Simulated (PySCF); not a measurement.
# One shape, several levels: CH7NOSi (SMILES OCN[SiH3])

Wanted: a comparison of 6 runs (HF/STO-3G, HF/6-311G**, B3LYP/6-31G*, B3LYP/def2-SVP, MP2/6-31G*) of CH7NOSi. 

The calculation is run with PySCF 2.14.0.

### Step 1. The molecule

CH7NOSi: 11 atoms, total charge 0, spin state singlet. SMILES: `OCN[SiH3]`. The shape is that of a PBE0-D4/def2-TZVP optimisation. This is one conformer, not always the lowest.

Bond lengths: O1–C2 1.405 Å, C2–N3 1.432 Å, N3–Si4 1.720 Å, O1–H5 0.962 Å, C2–H6 1.095 Å, C2–H7 1.100 Å, N3–H8 1.009 Å, Si4–H9 1.487 Å, Si4–H10 1.492 Å, Si4–H11 1.485 Å. Some angles: O1–C2–N3 112.6°, C2–N3–Si4 124.6°, O1–C2–H6 104.7°, O1–C2–H7 111.2°, N3–C2–H6 112.6°, N3–C2–H7 107.8°, C2–O1–H5 107.2°, C2–N3–H8 113.6°, Si4–N3–H8 119.4°, N3–Si4–H9 108.0°.

### Step 2. Energy and gradient at HF/STO-3G (run 1)

calc.py

```python
from pyscf import gto, scf

molecule = gto.M(
    atom='''
O     -2.282789     3.417570    -1.263093
C     -0.018519     2.263514    -0.492463
N      0.040629    -0.386071    -1.043507
Si     0.892896    -2.694560     1.079412
H     -3.648494     2.439825    -0.565595
H      1.468128     3.312879    -1.476443
H      0.284971     2.495572     1.550331
H      0.062739    -0.775733    -2.909611
H     -0.401945    -2.155233     3.515080
H      3.655486    -2.863880     1.621574
H      0.070109    -5.161976     0.024000
''',
    basis='sto-3g',
    spin=0,
    max_memory=1860,
    unit='bohr',
    verbose=4,
    charge=0,
)

mf = scf.RHF(molecule)
mf.conv_tol = 1e-10
mf.kernel()
if not mf.converged:
    mf = mf.newton().run(mf.mo_coeff, mf.mo_occ)

etot = mf.e_tot
print('E(%s) = %.9f' % ('HF', etot))
grad = mf.nuc_grad_method().kernel()
mf.analyze()
```

Launch:

```console
$ OMP_NUM_THREADS=1 python calc.py
```

Log:

```text
PySCF version 2.14.0

[... 77 lines left out ...]
Total Energy =                        -454.655690841958517
[... 3 lines left out ...]
Two-electron Coulomb Energy =          390.314501414376537
[... 5 lines left out ...]
MO #3   energy= -15.2481149223832  occ= 2
[... 3 lines left out ...]
MO #7   energy= -4.0110301541536   occ= 2
[... 3 lines left out ...]
MO #11  energy= -0.829632234085439 occ= 2
[... 3 lines left out ...]
MO #15  energy= -0.544666821477241 occ= 2
[... 3 lines left out ...]
MO #19  energy= -0.392563815571028 occ= 2
[... 3 lines left out ...]
MO #23  energy= 0.521821110290413  occ= 0
[... 3 lines left out ...]
MO #27  energy= 0.657149593229726  occ= 0
[... 3 lines left out ...]
MO #31  energy= 0.82823129947391   occ= 0
[... 6 lines left out ...]
pop of  0 O 2pz           1.80896
pop of  1 C 1s            1.99983
pop of  1 C 2s            1.02496
pop of  1 C 2px           0.92353
pop of  1 C 2py           0.90737
pop of  1 C 2pz           1.02308
pop of  2 N 1s            1.99986
pop of  2 N 2s            1.30616
pop of  2 N 2px           1.86202
pop of  2 N 2py           1.11505
pop of  2 N 2pz           1.13389
pop of  3 Si 1s           2.00000
pop of  3 Si 2s           1.99984
pop of  3 Si 3s           1.07081
pop of  3 Si 2px          1.99898
pop of  3 Si 2py          1.99904
pop of  3 Si 2pz          1.99901
pop of  3 Si 3px          0.78555
pop of  3 Si 3py          0.70912
pop of  3 Si 3pz          0.72713
pop of  4 H 1s            0.86871
pop of  5 H 1s            0.97832
pop of  6 H 1s            0.98797
pop of  7 H 1s            0.89266
pop of  8 H 1s            1.15035
pop of  9 H 1s            1.15796
pop of  10 H 1s           1.14597
 ** Mulliken atomic charges  **
charge of    0O =     -0.23282
charge of    1C =      0.12123
charge of    2N =     -0.41699
charge of    3Si =      0.71052
charge of    4H =      0.13129
charge of    5H =      0.02168
charge of    6H =      0.01203
charge of    7H =      0.10734
charge of    8H =     -0.15035
charge of    9H =     -0.15796
charge of   10H =     -0.14597
Dipole moment(X, Y, Z, Debye):  0.45497, -1.38034,  0.52362
```

Wall time 1.6 s (1 thread of Arm Neoverse V2, shared host); peak memory 0.11 GiB.

### Step 3. Energy and gradient at HF/6-311G(d,p) (run 2)

calc.py, as its differences from that of step 2:

```diff
@@ -1,4 +1,5 @@
+import pyscf.grad
 from pyscf import gto, scf
 
-molecule = gto.M(
+mol = gto.M(
     atom='''
@@ -16,11 +17,11 @@
 ''',
-    basis='sto-3g',
+    charge=0,
+    max_memory=1860,
     spin=0,
-    max_memory=1860,
+    basis='6-311g**',
     unit='bohr',
     verbose=4,
-    charge=0,
 )
 
-mf = scf.RHF(molecule)
+mf = scf.RHF(mol)
 mf.conv_tol = 1e-10
@@ -30,5 +31,5 @@
 
-etot = mf.e_tot
-print('E(%s) = %.9f' % ('HF', etot))
-grad = mf.nuc_grad_method().kernel()
+energy = mf.e_tot
+print(f'total energy: {energy:.8f} hartree')
+grad = mf.Gradients().kernel()
 mf.analyze()
```

Launch:

```console
$ OMP_NUM_THREADS=1 python calc.py
```

Log:

```text
PySCF version 2.14.0

[... 89 lines left out ...]
MO #1   energy= -68.7891601264052  occ= 2
[... 10 lines left out ...]
MO #12  energy= -0.744911220600654 occ= 2
[... 10 lines left out ...]
MO #23  energy= 0.154021048490997  occ= 0
[... 10 lines left out ...]
MO #34  energy= 0.434076571856053  occ= 0
[... 10 lines left out ...]
MO #45  energy= 0.763225515675044  occ= 0
[... 10 lines left out ...]
MO #56  energy= 1.16633130400217   occ= 0
[... 10 lines left out ...]
MO #67  energy= 1.66608593598749   occ= 0
[... 10 lines left out ...]
MO #78  energy= 2.06140515011372   occ= 0
[... 10 lines left out ...]
MO #89  energy= 2.68607282094525   occ= 0
[... 10 lines left out ...]
MO #100 energy= 3.33957714936194   occ= 0
[... 10 lines left out ...]
MO #111 energy= 5.28723023461906   occ= 0
[... 10 lines left out ...]
MO #122 energy= 143.931779528739   occ= 0
[... 97 lines left out ...]
pop of  6 H 2px           0.00018
pop of  6 H 2py           0.00032
pop of  6 H 2pz           0.00152
pop of  7 H 1s            0.76126
pop of  7 H 2s            0.00713
pop of  7 H 3s            0.00396
pop of  7 H 2px           0.00187
pop of  7 H 2py           0.00013
pop of  7 H 2pz           0.00124
pop of  8 H 1s            1.14116
pop of  8 H 2s            0.00248
pop of  8 H 3s            0.00144
pop of  8 H 2px           0.00118
pop of  8 H 2py           0.00034
pop of  8 H 2pz           0.00413
pop of  9 H 1s            1.15745
pop of  9 H 2s            0.00326
pop of  9 H 3s            0.00259
pop of  9 H 2px           0.00562
pop of  9 H 2py           0.00014
pop of  9 H 2pz           0.00026
pop of  10 H 1s           1.13214
pop of  10 H 2s           0.00260
pop of  10 H 3s           0.00109
pop of  10 H 2px          0.00051
pop of  10 H 2py          0.00413
pop of  10 H 2pz          0.00088
 ** Mulliken atomic charges  **
charge of    0O =     -0.57063
charge of    1C =      0.19887
charge of    2N =     -0.65097
charge of    3Si =      0.77192
charge of    4H =      0.32453
charge of    5H =      0.09152
charge of    6H =      0.07172
charge of    7H =      0.22441
charge of    8H =     -0.15072
charge of    9H =     -0.16932
charge of   10H =     -0.14134
Dipole moment(X, Y, Z, Debye):  0.32644, -1.02757,  0.18993
```

It took 13 s on 1 thread of Arm Neoverse V2, shared host; peak memory 0.33 GiB.

Runs 3 to 5 aren't shown in full; the table further down has their settings and results.

### Step 4. Energy and forces at MP2/6-31G(d) (spherical functions) (run 6)

calc.py

```python
import pyscf.grad
from pyscf import gto, scf, mp

mol = gto.M(
    atom='''
O     -1.208000     1.808500    -0.668400
C     -0.009800     1.197800    -0.260600
N      0.021500    -0.204300    -0.552200
Si     0.472500    -1.425900     0.571200
H     -1.930700     1.291100    -0.299300
H      0.776900     1.753100    -0.781300
H      0.150800     1.320600     0.820400
H      0.033200    -0.410500    -1.539700
H     -0.212700    -1.140500     1.860100
H      1.934400    -1.515500     0.858100
H      0.037100    -2.731600     0.012700
''',
    verbose=3,
    basis='6-31g*',
    max_memory=1860,
)

calc0 = scf.RHF(mol)
calc0.conv_tol = 1e-10
calc0.kernel()
if not calc0.converged:
    calc0 = calc0.newton().run(calc0.mo_coeff, calc0.mo_occ)

pt = mp.MP2(calc0, frozen=8).run()
etot = pt.e_tot
print('E(%s) = %.9f' % ('MP2', etot))
grad = pt.Gradients().kernel()
dip = calc0.dip_moment()
pop, q = calc0.mulliken_pop()
```

Launch:

```console
$ OMP_NUM_THREADS=1 python calc.py
```

Log:

```text
converged SCF energy = -460.163268075296
E(RMP2) = -460.708231952557  E_corr = -0.544963877260819
E(SCS-RMP2) = -460.70189313113  E_corr = -0.538625055833391
E(MP2) = -460.708231953
--------------- RMP2 gradients ---------------
         x                y                z
0 O    -0.0003199659    -0.0111595280     0.0089301625
1 C    -0.0061323577    -0.0042342753    -0.0045086319
2 N     0.0026569378     0.0003884988     0.0016707925
3 Si    -0.0033489040     0.0073884377    -0.0061382382
4 H     0.0070808180     0.0066115955    -0.0048702008
5 H     0.0000490781    -0.0005004568     0.0001243948
6 H    -0.0003091245     0.0000447497    -0.0004709224
7 H     0.0004471553     0.0007356088     0.0055692183
8 H    -0.0003786828     0.0003606467     0.0004507306
9 H     0.0003647941     0.0006786991    -0.0004966333
10 H    -0.0001097484    -0.0003139763    -0.0002606722
----------------------------------------------
Dipole moment(X, Y, Z, Debye):  0.30275, -1.05863,  0.14503
 ** Mulliken pop  **
pop of  0 O 1s            1.99782
pop of  0 O 2s            0.89040
pop of  0 O 3s            0.99353
pop of  0 O 2px           0.79007
pop of  0 O 2py           1.02383
pop of  0 O 2pz           1.07914
pop of  0 O 3px           0.49188
pop of  0 O 3py           0.71517
pop of  0 O 3pz           0.75808
pop of  0 O 3dxy          0.01316
pop of  0 O 3dyz          0.00524
pop of  0 O 3dz^2         0.00286
pop of  0 O 3dxz          0.00737
pop of  0 O 3dx2-y2       0.00203
pop of  1 C 1s            1.99739
pop of  1 C 2s            0.65988
pop of  1 C 3s            0.45263
pop of  1 C 2px           0.59944
pop of  1 C 2py           0.61410
pop of  1 C 2pz           0.71455
pop of  1 C 3px           0.18378
pop of  1 C 3py           0.12053
pop of  1 C 3pz           0.31334
pop of  1 C 3dxy          0.02944
pop of  1 C 3dyz          0.01032
pop of  1 C 3dz^2         0.02359
pop of  1 C 3dxz          0.01567
pop of  1 C 3dx2-y2       0.02363
pop of  2 N 1s            1.99761
pop of  2 N 2s            0.73660
pop of  2 N 3s            0.87177
pop of  2 N 2px           0.96666
pop of  2 N 2py           0.76823
pop of  2 N 2pz           0.77518
pop of  2 N 3px           0.84380
pop of  2 N 3py           0.44068
pop of  2 N 3pz           0.51812
pop of  2 N 3dxy          0.00242
pop of  2 N 3dyz          0.00597
pop of  2 N 3dz^2         0.01105
pop of  2 N 3dxz          0.00075
pop of  2 N 3dx2-y2       0.00515
pop of  3 Si 1s           1.99972
pop of  3 Si 2s           1.99830
pop of  3 Si 3s           0.87580
pop of  3 Si 4s           0.15988
pop of  3 Si 2px          1.99214
pop of  3 Si 2py          1.99174
pop of  3 Si 2pz          1.99182
pop of  3 Si 3px          0.61123
pop of  3 Si 3py          0.55127
pop of  3 Si 3pz          0.56654
pop of  3 Si 4px          0.09511
pop of  3 Si 4py          0.03973
pop of  3 Si 4pz          0.05422
pop of  3 Si 3dxy         0.02934
pop of  3 Si 3dyz         0.06058
pop of  3 Si 3dz^2        0.04107
pop of  3 Si 3dxz         0.04828
pop of  3 Si 3dx2-y2      0.06957
pop of  4 H 1s            0.46182
pop of  4 H 2s            0.09074
pop of  5 H 1s            0.53973
pop of  5 H 2s            0.29146
pop of  6 H 1s            0.54140
pop of  6 H 2s            0.31508
pop of  7 H 1s            0.49151
pop of  7 H 2s            0.12812
pop of  8 H 1s            0.50486
pop of  8 H 2s            0.65907
pop of  9 H 1s            0.50530
pop of  9 H 2s            0.66561
pop of  10 H 1s           0.50435
pop of  10 H 2s           0.65176
 ** Mulliken atomic charges  **
charge of    0O =     -0.77057
charge of    1C =      0.24171
charge of    2N =     -0.94400
charge of    3Si =      0.82367
charge of    4H =      0.44744
charge of    5H =      0.16881
charge of    6H =      0.14352
charge of    7H =      0.38037
charge of    8H =     -0.16393
charge of    9H =     -0.17091
charge of   10H =     -0.15611
```

It took 9 s on 1 thread of Arm Neoverse V2, shared host; peak memory 0.38 GiB.

### Step 5. Overview of the runs

```
run                               level  integration grid  Cartesian functions  energy (Eh)  dipole moment (D) of the reference  HOMO energy (eV)  LUMO energy (eV)  wall time
  1                           HF/STO-3G                 –                   no  -454.655691                                1.54             -7.91             13.22      1.6 s
  2                         HF/6-311G**                 –                   no  -460.247426                                1.09            -10.59              3.36       13 s
  3  B3LYP/6-31G* (spherical functions)                 5                   no  -461.776461                                0.89             -6.70              0.70       26 s
  4  B3LYP/6-31G* (Cartesian functions)                 5                  yes  -461.781351                                0.90             -6.70              0.68       27 s
  5                      B3LYP/def2-SVP                 5                   no  -461.588266                                0.84             -6.81              0.69       32 s
  6    MP2/6-31G* (spherical functions)                 –                   no  -460.708232                                1.11            -10.54              4.01        9 s
```

### Step 6. Outcome

| quantity | value |
| --- | --- |
| run 6: total energy | -460.70823 Eh |
| run 6: dipole moment (Hartree–Fock density) | 1.11 D |
| run 6: HOMO energy (Hartree–Fock orbitals) | -10.54 eV |
| run 6: LUMO energy (Hartree–Fock orbitals) | 4.01 eV |
| run 6: HOMO–LUMO gap (Hartree–Fock orbitals) | 14.55 eV |
| run 6: correlation energy (8 core orbitals frozen) | -545.0 mEh |
| run 6: largest force on an atom | 0.735 eV/Å |

**Reading.** Over runs 1, 2, 3, 4, 5 the dipole moment (its size) runs from 0.84 D (B3LYP/def2-SVP) to 1.54 D (HF/STO-3G). The two ends differ in method and basis. Over runs 1, 2, 3, 4, 5 the HOMO–LUMO gap runs from 7.38 eV (B3LYP/6-31G*) to 21.13 eV (HF/STO-3G). In run 1 the basis is minimal, so the values are rough. All runs together took 1.8 min, the longest 32 s.
